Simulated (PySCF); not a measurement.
# C5H6Ge: core binding energies at several levels of theory

How much do the core binding energies of C5H6Ge (`C#CC#[C][GeH2][CH3]`) depend on the level of theory, and what does each level cost?

Computed with PySCF 2.14.0, with density-fitted response routines of our own, on a single molecule in the gas phase. Atoms count from 0, in the outputs and in this text.

## 1. The molecule as given

12 atoms, charge 0, multiplicity 1; geometry from: GFN2-xTB. The atoms were then displaced at random by about 0.01 Å, so the start is not that level's minimum.

Bonds of the start (Å): C0–C1 1.23, C1–C2 1.37, C2–C3 1.16, C3–Ge4 1.93, Ge4–C5 1.97, C0–H6 1.04, Ge4–H7 1.50, Ge4–H8 1.50, C5–H9 1.10, C5–H10 1.09, C5–H11 1.08.

## 2. Geometry optimisation at PBE0-D3(BJ)/def2-SVP

What the job is given:

```
{"job": {"xc": "PBE0", "basis": "def2-SVP", "d3": "d3bj", "grid": 1, "shake": 0.01, "kind": "geom"}, "charge": 0, "multiplicity": 1}
C      3.987810     0.401180     1.398390
C      2.880680     0.149510     0.934650
C      1.645590    -0.152260     0.414420
C      0.610180    -0.423360    -0.041340
Ge    -1.139220    -0.828120    -0.750570
C     -2.404380     0.614640    -0.283970
H      4.918560     0.659540     1.791120
H     -0.962300    -0.974260    -2.230290
H     -1.553800    -2.141870    -0.149920
H     -2.486090     0.712520     0.807620
H     -3.397360     0.392680    -0.671920
H     -2.059990     1.561530    -0.683070
```

Started as:

```bash
> OMP_NUM_THREADS=1 python probes_run.py task.json out
```

One launch serves the whole session: the jobs run in the order shown.

Output:

```text
step   0  E = -2270.10916749  max force = 0.134965
step   1  E = -2270.11930935  max force = 0.018053
step   2  E = -2270.11966856  max force = 0.003191
step   3  E = -2270.11976665  max force = 0.003237
step   4  E = -2270.11979241  max force = 0.002655
step   5  E = -2270.11980108  max force = 0.000534
step   6  E = -2270.11980306  max force = 0.000327
optimisation converged
```

It took 77 s on 1 thread of Arm Neoverse N1, shared host; peak memory 0.54 GiB.

Relaxation path:

```tsv
step	energy from step 0 (eV)	largest force component (eV/Å)
0	0.0000	6.9402
1	-0.2760	0.9283
2	-0.2857	0.1641
3	-0.2884	0.1665
4	-0.2891	0.1365
5	-0.2894	0.0275
6	-0.2894	0.0168
```

Distances of close pairs at the start and the end, largest changes first:

```tsv
bond	before (Å)	after (Å)	change (Å)
C2–C3	1.163	1.225	+0.062
Ge4–H7	1.497	1.539	+0.041
Ge4–H8	1.503	1.539	+0.036
C0–H6	1.043	1.074	+0.032
Ge4–C5	1.975	1.947	-0.028
C3–Ge4	1.931	1.907	-0.023
C5–H11	1.084	1.099	+0.015
C5–H10	1.089	1.100	+0.011
```

The next job starts from the end point, and lists it.

```tsv
at the end point	value
point group (found at 0.08 Å tolerance)	Cs
rotational constants (GHz, main isotopes)	9.736, 0.801, 0.751
dipole moment (D)	0.95
```

## 3. Core-electron binding energies: SCAN, X2C

What the job is given:

```
{"job": {"kind": "xps"}, "charge": 0, "multiplicity": 1}
C      3.981493     0.461601     1.410218
C      2.891898     0.181747     0.945798
C      1.665097    -0.135255     0.423213
C      0.571500    -0.425479    -0.045814
Ge    -1.151486    -0.839743    -0.751079
C     -2.386834     0.588920    -0.279394
H      4.943720     0.706880     1.820656
H     -1.009634    -0.980863    -2.276609
H     -1.589963    -2.185806    -0.148270
H     -2.452641     0.685435     0.813322
H     -3.387690     0.371007    -0.679129
H     -2.036335     1.542806    -0.697830
```

With the program's defaults for keys left out, this is: delta-SCF UKS SCAN, pcX-2 on the ionised atom, pcseg-1 elsewhere, spin-free X2C.

Output:

```text
ground state, core basis on atom 0 (C), 158 functions
  cycle   1  E = -2287.84382201  |g| = 5.31e-01
  cycle   2  E = -2287.79883379  |g| = 6.34e-01
  cycle   3  E = -2287.90377933  |g| = 2.30e-01
  cycle   4  E = -2287.91798317  |g| = 8.17e-02
  cycle   5  E = -2287.91990969  |g| = 2.68e-02
  cycle   6  E = -2287.92003963  |g| = 1.52e-02
  cycle   7  E = -2287.92009840  |g| = 4.14e-03
  cycle   8  E = -2287.92010179  |g| = 7.34e-04
  cycle   9  E = -2287.92010197  |g| = 1.91e-04
  E(ground) = -2288.06001269 Eh
hole in C 1s of atom 0
  cycle   1  E = -2276.65318287  |g| = 1.51e+00
  cycle   2  E = -2274.00508167  |g| = 2.40e+00
  cycle   3  E = -2276.74846460  |g| = 8.62e-01
  cycle   4  E = -2276.93221074  |g| = 7.06e-01
  cycle   5  E = -2277.21471775  |g| = 2.66e-01
  cycle   6  E = -2277.25000178  |g| = 6.64e-02
  cycle   7  E = -2277.25199010  |g| = 3.47e-02
  cycle   8  E = -2277.25279317  |g| = 1.39e-02
  cycle   9  E = -2277.25303292  |g| = 1.04e-02
  cycle  10  E = -2277.25330469  |g| = 6.08e-03
  cycle  11  E = -2277.25349469  |g| = 4.43e-03
  cycle  12  E = -2277.25356075  |g| = 2.84e-03
  cycle  13  E = -2277.25358177  |g| = 1.88e-03
  cycle  14  E = -2277.25359204  |g| = 8.44e-04
  cycle  15  E = -2277.25359578  |g| = 4.25e-04
  E(ion) = -2277.39259760 Eh   <S^2> = 0.8989   hole on atom = 1.000   binding energy = 290.275 eV
ground state, core basis on atom 1 (C), 158 functions
  cycle   1  E = -2287.92137726  |g| = 6.52e-02
  cycle   2  E = -2287.91873800  |g| = 9.95e-02
  cycle   3  E = -2287.92068732  |g| = 5.63e-02
  cycle   4  E = -2287.92159948  |g| = 1.83e-02
  cycle   5  E = -2287.92168759  |g| = 5.41e-03
  cycle   6  E = -2287.92169579  |g| = 5.94e-04
  cycle   7  E = -2287.92169714  |g| = 1.62e-04
  E(ground) = -2288.06195071 Eh
hole in C 1s of atom 1
  cycle   1  E = -2276.64455442  |g| = 1.51e+00
  cycle   2  E = -2270.88489428  |g| = 2.88e+00
  cycle   3  E = -2276.05669223  |g| = 1.14e+00
  cycle   4  E = -2276.78509352  |g| = 8.30e-01
  cycle   5  E = -2277.12755928  |g| = 3.71e-01
  cycle   6  E = -2277.20053428  |g| = 1.70e-01
  cycle   7  E = -2277.21569832  |g| = 7.94e-02
  cycle   8  E = -2277.21896140  |g| = 3.30e-02
  cycle   9  E = -2277.21983951  |g| = 1.34e-02
  cycle  10  E = -2277.22038032  |g| = 1.12e-02
  cycle  11  E = -2277.22092308  |g| = 8.60e-03
  cycle  12  E = -2277.22136792  |g| = 5.67e-03
  cycle  13  E = -2277.22148640  |g| = 3.57e-03
  cycle  14  E = -2277.22154789  |g| = 1.83e-03
  cycle  15  E = -2277.22155782  |g| = 9.75e-04
  cycle  16  E = -2277.22156335  |g| = 5.18e-04
  cycle  17  E = -2277.22156289  |g| = 2.09e-04
  E(ion) = -2277.36028786 Eh   <S^2> = 0.9797   hole on atom = 1.000   binding energy = 291.207 eV
ground state, core basis on atom 2 (C), 158 functions
  cycle   1  E = -2287.92116111  |g| = 6.05e-02
  cycle   2  E = -2287.92004899  |g| = 6.57e-02
  cycle   3  E = -2287.91989717  |g| = 6.68e-02
  cycle   4  E = -2287.92126421  |g| = 1.38e-02
  cycle   5  E = -2287.92131767  |g| = 4.45e-03
  cycle   6  E = -2287.92132313  |g| = 5.69e-04
  cycle   7  E = -2287.92132570  |g| = 1.49e-04
  E(ground) = -2288.06175158 Eh
hole in C 1s of atom 2
  cycle   1  E = -2276.64936448  |g| = 1.51e+00
  cycle   2  E = -2274.03985397  |g| = 2.54e+00
  cycle   3  E = -2276.88845802  |g| = 7.26e-01
  cycle   4  E = -2276.59829414  |g| = 9.58e-01
  cycle   5  E = -2277.15323580  |g| = 3.52e-01
  cycle   6  E = -2277.22738465  |g| = 1.24e-01
  cycle   7  E = -2277.23238550  |g| = 7.42e-02
  cycle   8  E = -2277.23591352  |g| = 1.99e-02
  cycle   9  E = -2277.23637857  |g| = 1.25e-02
  cycle  10  E = -2277.23683549  |g| = 9.61e-03
  cycle  11  E = -2277.23745688  |g| = 7.03e-03
  cycle  12  E = -2277.23768423  |g| = 5.07e-03
  cycle  13  E = -2277.23780739  |g| = 3.10e-03
  cycle  14  E = -2277.23786683  |g| = 1.65e-03
  cycle  15  E = -2277.23786955  |g| = 1.32e-03
  cycle  16  E = -2277.23787310  |g| = 5.74e-04
  cycle  17  E = -2277.23787273  |g| = 1.57e-04
  E(ion) = -2277.37669479 Eh   <S^2> = 0.9597   hole on atom = 1.000   binding energy = 290.755 eV
ground state, core basis on atom 3 (C), 158 functions
  cycle   1  E = -2287.92092928  |g| = 6.30e-02
  cycle   2  E = -2287.91929201  |g| = 8.28e-02
  cycle   3  E = -2287.92007967  |g| = 6.05e-02
  cycle   4  E = -2287.92106934  |g| = 1.57e-02
  cycle   5  E = -2287.92114285  |g| = 5.74e-03
  cycle   6  E = -2287.92115026  |g| = 6.78e-04
  cycle   7  E = -2287.92115214  |g| = 1.66e-04
  E(ground) = -2288.06097809 Eh
hole in C 1s of atom 3
  cycle   1  E = -2276.66247775  |g| = 1.52e+00
  cycle   2  E = -2273.87011337  |g| = 2.57e+00
  cycle   3  E = -2276.61538034  |g| = 1.03e+00
  cycle   4  E = -2277.07161341  |g| = 5.37e-01
  cycle   5  E = -2277.15207188  |g| = 4.58e-01
  cycle   6  E = -2277.25924785  |g| = 1.21e-01
  cycle   7  E = -2277.26507322  |g| = 6.85e-02
  cycle   8  E = -2277.26762003  |g| = 1.26e-02
  cycle   9  E = -2277.26805594  |g| = 1.02e-02
  cycle  10  E = -2277.26850223  |g| = 7.91e-03
  cycle  11  E = -2277.26882255  |g| = 5.82e-03
  cycle  12  E = -2277.26896017  |g| = 4.07e-03
  cycle  13  E = -2277.26900072  |g| = 1.84e-03
  cycle  14  E = -2277.26901015  |g| = 9.75e-04
  cycle  15  E = -2277.26901421  |g| = 3.05e-04
  E(ion) = -2277.40780865 Eh   <S^2> = 0.9546   hole on atom = 1.000   binding energy = 289.888 eV
ground state, core basis on atom 5 (C), 158 functions
  cycle   1  E = -2287.91643502  |g| = 5.80e-02
  cycle   2  E = -2287.91571204  |g| = 5.27e-02
  cycle   3  E = -2287.91504648  |g| = 6.97e-02
  cycle   4  E = -2287.91650937  |g| = 1.16e-02
  cycle   5  E = -2287.91654626  |g| = 2.83e-03
  cycle   6  E = -2287.91654943  |g| = 7.50e-04
  cycle   7  E = -2287.91655010  |g| = 1.21e-04
  E(ground) = -2288.05564416 Eh
hole in C 1s of atom 5
  cycle   1  E = -2276.66494879  |g| = 1.50e+00
  cycle   2  E = -2274.44365969  |g| = 2.28e+00
  cycle   3  E = -2276.93318203  |g| = 6.46e-01
  cycle   4  E = -2276.79599091  |g| = 8.16e-01
  cycle   5  E = -2277.20959807  |g| = 2.27e-01
  cycle   6  E = -2277.22713794  |g| = 1.69e-01
  cycle   7  E = -2277.24085064  |g| = 7.66e-02
  cycle   8  E = -2277.24380353  |g| = 1.16e-02
  cycle   9  E = -2277.24389118  |g| = 3.68e-03
  cycle  10  E = -2277.24389667  |g| = 2.47e-03
  cycle  11  E = -2277.24390403  |g| = 9.35e-04
  cycle  12  E = -2277.24390392  |g| = 5.75e-04
  cycle  13  E = -2277.24390604  |g| = 4.53e-04
  E(ion) = -2277.38257287 Eh   <S^2> = 0.7686   hole on atom = 1.000   binding energy = 290.429 eV
```

Wall time 58 s (1 thread of Arm Neoverse N1, shared host); peak memory 0.54 GiB.

Binding energies by hole, beside the orbital energy of the ground state; the difference holds orbital relaxation and, for a density functional, its self-interaction error:

```tsv
hole	stands for	environment	ΔSCF (eV)	−ε (eV)	⟨S²⟩
C1s on C0	C0	terminal alkyne carbon	290.28 (doubtful)	274.2	0.899
C1s on C1	C1	alkyne carbon	291.21 (doubtful)	274.5	0.980
C1s on C2	C2	alkyne carbon	290.76 (doubtful)	274.3	0.960
C1s on C3	C3	alkyne carbon	289.89 (doubtful)	274.0	0.955
C1s on C5	C5	methyl carbon bonded to Ge	290.43	273.8	0.769
```

Doubtful: the ion did not converge, its hole moved, or its ⟨S²⟩ is well above 0.75.

## 4. Core-electron binding energies: B3LYP, X2C

Same as in step 3 but for these lines:

```diff
@@ -1,2 +1,2 @@
-{"job": {"kind": "xps"}, "charge": 0, "multiplicity": 1}
+{"job": {"kind": "xps", "xc": "B3LYP"}, "charge": 0, "multiplicity": 1}
 C      3.981493     0.461601     1.410218
```

Level: delta-SCF UKS B3LYP, pcX-2 on the ionised atom, pcseg-1 elsewhere, spin-free X2C.

Output:

```text
ground state, core basis on atom 0 (C), 158 functions
  cycle   1  E = -2288.07311351  |g| = 4.38e-01
  cycle   2  E = -2288.06533228  |g| = 4.54e-01
  cycle   3  E = -2288.12116310  |g| = 8.49e-02
  cycle   4  E = -2288.12220383  |g| = 5.90e-02
  cycle   5  E = -2288.12316349  |g| = 1.64e-02
  cycle   6  E = -2288.12324125  |g| = 2.16e-03
  cycle   7  E = -2288.12323987  |g| = 9.19e-04
  cycle   8  E = -2288.12324042  |g| = 3.41e-04
  E(ground) = -2288.12681190 Eh
hole in C 1s of atom 0
  cycle   1  E = -2276.85931944  |g| = 1.51e+00
  cycle   2  E = -2274.83522549  |g| = 2.31e+00
  cycle   3  E = -2277.10509192  |g| = 7.38e-01
  cycle   4  E = -2277.22691649  |g| = 5.96e-01
  cycle   5  E = -2277.42562244  |g| = 2.13e-01
  cycle   6  E = -2277.44657708  |g| = 4.51e-02
  cycle   7  E = -2277.44780752  |g| = 1.51e-02
  cycle   8  E = -2277.44796174  |g| = 8.02e-03
  cycle   9  E = -2277.44801126  |g| = 3.17e-03
  cycle  10  E = -2277.44804554  |g| = 1.91e-03
  cycle  11  E = -2277.44805955  |g| = 6.70e-04
  cycle  12  E = -2277.44806032  |g| = 2.83e-04
  E(ion) = -2277.45165801 Eh   <S^2> = 0.7923   hole on atom = 1.000   binding energy = 290.486 eV
ground state, core basis on atom 1 (C), 158 functions
  cycle   1  E = -2288.12451219  |g| = 4.64e-02
  cycle   2  E = -2288.12400463  |g| = 5.01e-02
  cycle   3  E = -2288.12434650  |g| = 3.37e-02
  cycle   4  E = -2288.12462880  |g| = 4.74e-03
  cycle   5  E = -2288.12463343  |g| = 5.44e-04
  cycle   6  E = -2288.12463445  |g| = 3.07e-04
  E(ground) = -2288.12826351 Eh
hole in C 1s of atom 1
  cycle   1  E = -2276.85282199  |g| = 1.52e+00
  cycle   2  E = -2273.31461144  |g| = 2.78e+00
  cycle   3  E = -2276.85537861  |g| = 8.55e-01
  cycle   4  E = -2276.86109444  |g| = 9.52e-01
  cycle   5  E = -2277.37836121  |g| = 2.50e-01
  cycle   6  E = -2277.40316965  |g| = 1.49e-01
  cycle   7  E = -2277.41413473  |g| = 6.33e-02
  cycle   8  E = -2277.41616147  |g| = 1.21e-02
  cycle   9  E = -2277.41627967  |g| = 5.93e-03
  cycle  10  E = -2277.41634362  |g| = 3.35e-03
  cycle  11  E = -2277.41639751  |g| = 1.94e-03
  cycle  12  E = -2277.41642055  |g| = 8.03e-04
  cycle  13  E = -2277.41642375  |g| = 2.97e-04
  E(ion) = -2277.42007897 Eh   <S^2> = 0.7901   hole on atom = 1.000   binding energy = 291.385 eV
ground state, core basis on atom 2 (C), 158 functions
  cycle   1  E = -2288.12427768  |g| = 4.54e-02
  cycle   2  E = -2288.12409350  |g| = 3.40e-02
  cycle   3  E = -2288.12409967  |g| = 3.31e-02
  cycle   4  E = -2288.12435089  |g| = 9.51e-03
  cycle   5  E = -2288.12437708  |g| = 1.13e-03
  cycle   6  E = -2288.12437793  |g| = 3.40e-04
  E(ground) = -2288.12799531 Eh
hole in C 1s of atom 2
  cycle   1  E = -2276.85819349  |g| = 1.52e+00
  cycle   2  E = -2275.35436693  |g| = 2.20e+00
  cycle   3  E = -2277.24123388  |g| = 5.88e-01
  cycle   4  E = -2277.28230400  |g| = 5.02e-01
  cycle   5  E = -2277.41141745  |g| = 1.99e-01
  cycle   6  E = -2277.43148774  |g| = 6.45e-02
  cycle   7  E = -2277.43368159  |g| = 1.82e-02
  cycle   8  E = -2277.43388242  |g| = 7.09e-03
  cycle   9  E = -2277.43394151  |g| = 3.17e-03
  cycle  10  E = -2277.43397922  |g| = 1.97e-03
  cycle  11  E = -2277.43400083  |g| = 6.14e-04
  cycle  12  E = -2277.43400227  |g| = 3.03e-04
  E(ion) = -2277.43765473 Eh   <S^2> = 0.7851   hole on atom = 1.000   binding energy = 290.899 eV
ground state, core basis on atom 3 (C), 158 functions
  cycle   1  E = -2288.12383958  |g| = 4.75e-02
  cycle   2  E = -2288.12286544  |g| = 6.52e-02
  cycle   3  E = -2288.12373802  |g| = 3.14e-02
  cycle   4  E = -2288.12400338  |g| = 3.86e-03
  cycle   5  E = -2288.12400804  |g| = 9.78e-04
  cycle   6  E = -2288.12400647  |g| = 9.37e-05
  E(ground) = -2288.12757480 Eh
hole in C 1s of atom 3
  cycle   1  E = -2276.87103187  |g| = 1.52e+00
  cycle   2  E = -2274.66582391  |g| = 2.45e+00
  cycle   3  E = -2277.10401364  |g| = 7.72e-01
  cycle   4  E = -2277.28319389  |g| = 5.28e-01
  cycle   5  E = -2277.41963691  |g| = 3.03e-01
  cycle   6  E = -2277.46354448  |g| = 5.53e-02
  cycle   7  E = -2277.46472964  |g| = 3.42e-02
  cycle   8  E = -2277.46531051  |g| = 5.51e-03
  cycle   9  E = -2277.46536866  |g| = 3.19e-03
  cycle  10  E = -2277.46542503  |g| = 1.72e-03
  cycle  11  E = -2277.46543314  |g| = 8.91e-04
  cycle  12  E = -2277.46543544  |g| = 3.18e-04
  E(ion) = -2277.46904502 Eh   <S^2> = 0.7984   hole on atom = 1.000   binding energy = 290.033 eV
ground state, core basis on atom 5 (C), 158 functions
  cycle   1  E = -2288.11988969  |g| = 4.40e-02
  cycle   2  E = -2288.11962896  |g| = 3.67e-02
  cycle   3  E = -2288.11963645  |g| = 3.54e-02
  cycle   4  E = -2288.11996214  |g| = 8.34e-03
  cycle   5  E = -2288.11998183  |g| = 1.17e-03
  cycle   6  E = -2288.11998371  |g| = 4.88e-04
  E(ground) = -2288.12348187 Eh
hole in C 1s of atom 5
  cycle   1  E = -2276.87237911  |g| = 1.51e+00
  cycle   2  E = -2276.21330398  |g| = 1.79e+00
  cycle   3  E = -2277.38014156  |g| = 3.43e-01
  cycle   4  E = -2277.35351792  |g| = 3.88e-01
  cycle   5  E = -2277.44133517  |g| = 6.66e-02
  cycle   6  E = -2277.44358046  |g| = 2.46e-02
  cycle   7  E = -2277.44383688  |g| = 1.47e-02
  cycle   8  E = -2277.44394555  |g| = 2.96e-03
  cycle   9  E = -2277.44395184  |g| = 1.18e-03
  cycle  10  E = -2277.44395216  |g| = 4.77e-04
  E(ion) = -2277.44740820 Eh   <S^2> = 0.7604   hole on atom = 1.000   binding energy = 290.511 eV
```

Run time: 85 s. Hardware: 1 thread of Arm Neoverse N1, shared host; peak memory 0.61 GiB.

The holes in one table. −ε is the ground-state orbital energy:

```tsv
hole	stands for	environment	ΔSCF (eV)	−ε (eV)	⟨S²⟩
C1s on C0	C0	terminal alkyne carbon	290.49	277.6	0.792
C1s on C1	C1	alkyne carbon	291.38	277.8	0.790
C1s on C2	C2	alkyne carbon	290.90	277.7	0.785
C1s on C3	C3	alkyne carbon	290.03	277.3	0.798
C1s on C5	C5	methyl carbon bonded to Ge	290.51	277.1	0.760
```

(Continued in part 2 of 4.)
